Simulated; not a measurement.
**An Al vacancy in spinel ZnAl2O4, 55 atoms, charge −3**

Wanted: path and barrier of the jump (PBEsol and HSE06).

Method: density functional theory, PAW datasets, plane waves.

### Step 1. Starting point

55 atoms (8 Zn, 15 Al, 32 O); a = 8.091 Å, b = 8.091 Å, c = 8.091 Å, α = 90.00°, β = 90.00°, γ = 90.00°. All atoms were shaken off their sites by about 0.02 Å along each axis. Defect site 1: (0.500, 0.500, 0.500).

Steps to follow: (2) PBEsol relaxation at the single k point (¼, ¼, ¼), on 1 × NVIDIA GB300 Max-Q with 8 threads of Arm Neoverse-V2; (3) HSE06 single point at the single k point (¼, ¼, ¼), on 1 × NVIDIA GB300 Max-Q with 8 threads of Arm Neoverse-V2; (4) PBEsol band at the single k point (¼, ¼, ¼), on 1 × NVIDIA GB300 Max-Q with 8 threads of Arm Neoverse-V2; (5) HSE06 single point at the single k point (¼, ¼, ¼), on 1 × NVIDIA GB300 Max-Q with 8 threads of Arm Neoverse-V2.

### Step 2. Relaxing the atoms with PBEsol

Contents of in.yaml:

```yaml
crystal:
  lattice:
    - [8.090807, 0.000000, 0.000000]
    - [0.000000, 8.090807, 0.000000]
    - [0.000000, 0.000000, 8.090807]
  atoms:
    - { symbol: Zn, position: [0.873823, 0.374108, 0.377072] }
    - { symbol: Zn, position: [0.375501, 0.875490, 0.374493] }
    - { symbol: Zn, position: [0.379606, 0.377596, 0.878103] }
    - { symbol: Zn, position: [0.127849, 0.123693, 0.120869] }
    - { symbol: Zn, position: [0.872735, 0.875800, 0.873291] }
    - { symbol: Zn, position: [0.626284, 0.622470, 0.126219] }
    - { symbol: Zn, position: [0.628709, 0.125734, 0.620570] }
    - { symbol: Zn, position: [0.125738, 0.626567, 0.623872] }
    - { symbol: Al, position: [0.496577, 0.997826, 0.000174] }
    - { symbol: Al, position: [0.747144, 0.251043, 0.002221] }
    - { symbol: Al, position: [0.749718, 0.002437, 0.253979] }
    - { symbol: Al, position: [0.002239, 0.499261, 0.003239] }
    - { symbol: Al, position: [0.249423, 0.752000, 0.000303] }
    - { symbol: Al, position: [0.001563, 0.003127, 0.501300] }
    - { symbol: Al, position: [0.253660, 0.249551, 0.501326] }
    - { symbol: Al, position: [0.252701, 0.502105, 0.250161] }
    - { symbol: Al, position: [0.502145, 0.249306, 0.245649] }
    - { symbol: Al, position: [0.748012, 0.749030, 0.501728] }
    - { symbol: Al, position: [0.249481, 0.997238, 0.751103] }
    - { symbol: Al, position: [0.747698, 0.500335, 0.747799] }
    - { symbol: Al, position: [0.002228, 0.749873, 0.250276] }
    - { symbol: Al, position: [0.000339, 0.253263, 0.748143] }
    - { symbol: Al, position: [0.500449, 0.749698, 0.745106] }
    - { symbol: O, position: [0.513384, 0.016078, 0.236707] }
    - { symbol: O, position: [0.737206, 0.235494, 0.233490] }
    - { symbol: O, position: [0.514747, 0.236577, 0.015201] }
    - { symbol: O, position: [0.734198, 0.017266, 0.017706] }
    - { symbol: O, position: [0.015651, 0.509447, 0.235069] }
    - { symbol: O, position: [0.236981, 0.738442, 0.236527] }
    - { symbol: O, position: [0.014237, 0.735307, 0.014313] }
    - { symbol: O, position: [0.239303, 0.518337, 0.016161] }
    - { symbol: O, position: [0.012763, 0.013200, 0.732859] }
    - { symbol: O, position: [0.237311, 0.233341, 0.732956] }
    - { symbol: O, position: [0.014270, 0.235313, 0.515960] }
    - { symbol: O, position: [0.236173, 0.013341, 0.509170] }
    - { symbol: O, position: [0.266849, 0.264705, 0.263315] }
    - { symbol: O, position: [0.484639, 0.483655, 0.263483] }
    - { symbol: O, position: [0.485083, 0.263784, 0.491878] }
    - { symbol: O, position: [0.266474, 0.485627, 0.485065] }
    - { symbol: O, position: [0.509414, 0.514433, 0.735132] }
    - { symbol: O, position: [0.733398, 0.738834, 0.742442] }
    - { symbol: O, position: [0.514554, 0.737251, 0.515604] }
    - { symbol: O, position: [0.739965, 0.513263, 0.512510] }
    - { symbol: O, position: [0.762936, 0.764917, 0.270868] }
    - { symbol: O, position: [0.990315, 0.986710, 0.263211] }
    - { symbol: O, position: [0.988794, 0.764564, 0.482720] }
    - { symbol: O, position: [0.764247, 0.986719, 0.480009] }
    - { symbol: O, position: [0.764974, 0.264331, 0.764214] }
    - { symbol: O, position: [0.987859, 0.485270, 0.759933] }
    - { symbol: O, position: [0.984002, 0.264703, 0.983843] }
    - { symbol: O, position: [0.762706, 0.482722, 0.986910] }
    - { symbol: O, position: [0.265609, 0.765467, 0.763960] }
    - { symbol: O, position: [0.488054, 0.980566, 0.764974] }
    - { symbol: O, position: [0.491286, 0.761826, 0.985153] }
    - { symbol: O, position: [0.261911, 0.987243, 0.988722] }
  symmetry: { detect: false }
kpoints:
  mp_grid: { grid: [1, 1, 1], shift: [0.25, 0.25, 0.25] }
hamiltonian:
  xc: pbesol
total_charge: -3
scf:
  occupations: { method: fermi_dirac, width: 0.01 }
relax:
  f_tol: 0.03
  max_steps: 80
  escape_saddle: false
  adjacent_minimum: "off"
output:
  forces: true
  eigenvalues: true
  populations: true
  charged_corrections: { epsilon: 8.5 }
```

Started as:

```
> dft run in.yaml --threads 8 --pin off --max-ram 118750MiB --runs-dir r --events-out ev --progress --plain --backend cuda --devices 0,
```

The log of this run was not kept. Its report gave:

```csv
item,value
plane waves,10395
k points,1
bands,223
electrons,336
SCF iterations of the last step,6
free energy (eV),-52097.1661
E at zero smearing (eV),-52097.1661
Fermi energy (eV),9.836
largest force (eV/Å),0.003 on atom 4
monopole term (eV),2.673
```

It took 4.6 s on 1 × NVIDIA GB300 Max-Q with 8 threads of Arm Neoverse-V2, shared host; peak host memory 1.9 GiB.

Step by step:

```csv
accepted step,energy change (eV),largest force component (eV/Å),SCF cycles
1,0.000,3.101,9
2,-2.395,2.160,6
3,-3.302,0.085,6
4,-3.310,0.038,7
5,-3.310,0.002,6
```

Largest shifts, less the median shift:

```csv
atom,shift (Å),dx,dy,dz
O40,0.266,0.103,0.062,0.237
O39,0.253,-0.242,-0.052,-0.050
O38,0.249,-0.047,-0.221,-0.105
O42,0.236,0.061,0.223,0.050
O37,0.228,-0.044,-0.036,-0.221
O43,0.226,0.201,0.071,0.075
Al17,0.106,-0.010,0.060,0.087
O54,0.081,-0.048,0.058,0.027
```

The shell about the vacant site (Å):

| atom | before (Å) | after (Å) | own shift (Å) |
| --- | --- | --- | --- |
| O39 | 1.897 | 2.146 | 0.255 |
| O38 | 1.916 | 2.150 | 0.254 |
| O40 | 1.908 | 2.151 | 0.262 |
| O37 | 1.922 | 2.151 | 0.232 |
| O42 | 1.927 | 2.152 | 0.232 |
| O43 | 1.947 | 2.156 | 0.223 |
| Al15 | 2.842 | 2.787 | 0.060 |
| Al16 | 2.844 | 2.788 | 0.059 |

Top filled level 7.618 eV, lowest empty level 12.046 eV: 4.43 eV apart at the single k point (¼, ¼, ¼).

### Step 3. HSE06 on the final geometry

Contents of in.yaml:

```yaml
crystal:
  lattice:
    - [8.090807, 0.000000, 0.000000]
    - [0.000000, 8.090807, 0.000000]
    - [0.000000, 0.000000, 8.090807]
  atoms:
    - { symbol: Zn, position: [0.876099, 0.378321, 0.378155] }
    - { symbol: Zn, position: [0.378808, 0.875606, 0.378160] }
    - { symbol: Zn, position: [0.378803, 0.378328, 0.875437] }
    - { symbol: Zn, position: [0.125402, 0.124921, 0.124752] }
    - { symbol: Zn, position: [0.875791, 0.875307, 0.875140] }
    - { symbol: Zn, position: [0.622393, 0.621910, 0.124457] }
    - { symbol: Zn, position: [0.622385, 0.124622, 0.621738] }
    - { symbol: Zn, position: [0.125109, 0.621902, 0.621738] }
    - { symbol: Al, position: [0.500597, 0.000115, 0.999948] }
    - { symbol: Al, position: [0.749473, 0.251239, 0.999943] }
    - { symbol: Al, position: [0.749476, 0.000115, 0.251071] }
    - { symbol: Al, position: [0.000596, 0.500117, 0.999946] }
    - { symbol: Al, position: [0.251720, 0.748992, 0.999948] }
    - { symbol: Al, position: [0.000599, 0.000112, 0.499950] }
    - { symbol: Al, position: [0.256661, 0.256171, 0.500174] }
    - { symbol: Al, position: [0.256663, 0.500340, 0.256007] }
    - { symbol: Al, position: [0.500826, 0.256177, 0.256005] }
    - { symbol: Al, position: [0.744538, 0.744051, 0.499721] }
    - { symbol: Al, position: [0.251721, 0.000114, 0.748825] }
    - { symbol: Al, position: [0.744536, 0.499888, 0.743880] }
    - { symbol: Al, position: [0.000602, 0.748992, 0.251072] }
    - { symbol: Al, position: [0.000600, 0.251237, 0.748826] }
    - { symbol: Al, position: [0.500369, 0.744056, 0.743888] }
    - { symbol: O, position: [0.515966, 0.011904, 0.231535] }
    - { symbol: O, position: [0.739101, 0.235893, 0.235723] }
    - { symbol: O, position: [0.515965, 0.231701, 0.011732] }
    - { symbol: O, position: [0.739299, 0.014457, 0.014288] }
    - { symbol: O, position: [0.012385, 0.515484, 0.231533] }
    - { symbol: O, position: [0.236376, 0.738617, 0.235724] }
    - { symbol: O, position: [0.014941, 0.738819, 0.014291] }
    - { symbol: O, position: [0.232183, 0.515483, 0.011737] }
    - { symbol: O, position: [0.014941, 0.014455, 0.738650] }
    - { symbol: O, position: [0.236375, 0.235890, 0.738449] }
    - { symbol: O, position: [0.012386, 0.231697, 0.515315] }
    - { symbol: O, position: [0.232186, 0.011905, 0.515317] }
    - { symbol: O, position: [0.261211, 0.260725, 0.260557] }
    - { symbol: O, position: [0.479155, 0.478669, 0.235787] }
    - { symbol: O, position: [0.479155, 0.235964, 0.478500] }
    - { symbol: O, position: [0.236439, 0.478662, 0.478499] }
    - { symbol: O, position: [0.522041, 0.521561, 0.764097] }
    - { symbol: O, position: [0.739987, 0.739501, 0.739333] }
    - { symbol: O, position: [0.522042, 0.764260, 0.521391] }
    - { symbol: O, position: [0.764759, 0.521560, 0.521388] }
    - { symbol: O, position: [0.764823, 0.764338, 0.261446] }
    - { symbol: O, position: [0.986258, 0.985774, 0.261247] }
    - { symbol: O, position: [0.988814, 0.768528, 0.484580] }
    - { symbol: O, position: [0.769012, 0.988322, 0.484581] }
    - { symbol: O, position: [0.764820, 0.261611, 0.764168] }
    - { symbol: O, position: [0.988810, 0.484746, 0.768359] }
    - { symbol: O, position: [0.986255, 0.261414, 0.985604] }
    - { symbol: O, position: [0.769009, 0.484749, 0.988154] }
    - { symbol: O, position: [0.262097, 0.764337, 0.764171] }
    - { symbol: O, position: [0.485229, 0.988322, 0.768359] }
    - { symbol: O, position: [0.485230, 0.768529, 0.988157] }
    - { symbol: O, position: [0.261897, 0.985773, 0.985606] }
  symmetry: { detect: false }
kpoints:
  mp_grid: { grid: [1, 1, 1], shift: [0.25, 0.25, 0.25] }
hamiltonian:
  xc: hse06
total_charge: -3
scf:
  occupations: { method: fermi_dirac, width: 0.01 }
output:
  forces: true
  eigenvalues: true
  populations: true
  charged_corrections: { epsilon: 8.5 }
  eigenstates: { kpoints: [[0.25, 0.25, 0.25]], e_range: [-6.0, 6.0], localisation: true }
```

Started as:

```
> dft run in.yaml --threads 8 --pin off --max-ram 118750MiB --runs-dir r --events-out ev --progress --plain --backend cuda --devices 0,
```

Only the run's report was kept, not its log:

```
                   item             value
            plane waves             10395
               k points                 1
                  bands               223
              electrons               336
         SCF iterations                17
   outer exchange loops                 2
       free energy (eV)       -52809.3691
E at zero smearing (eV)       -52809.3691
      Fermi energy (eV)             9.626
   largest force (eV/Å)  0.235 on atom 42
     monopole term (eV)             2.673
```

Run time: 12 s. Hardware: 1 × NVIDIA GB300 Max-Q with 8 threads of Arm Neoverse-V2, shared host; peak host memory 2.7 GiB.

Spacing of the frontier levels at the single k point (¼, ¼, ¼): 6.42 eV (6.415 to 12.831 eV).

Frontier states and how far they spread:

```
level (eV)  spin  filling  atoms sharing it  main element  its share  largest atom
     -0.55  both     2.00              12.7             O       0.89    O37 (0.11)
     -0.11  both     2.00               9.0             O       0.90    O39 (0.19)
     -0.11  both     2.00               9.0             O       0.90    O38 (0.21)
      0.00  both     2.00               7.5             O       0.91    O39 (0.23)
      0.00  both     2.00               7.5             O       0.91    O42 (0.22)
      6.42  both     0.00              44.3             O       0.59             –
```


[end of part 1 of 2]
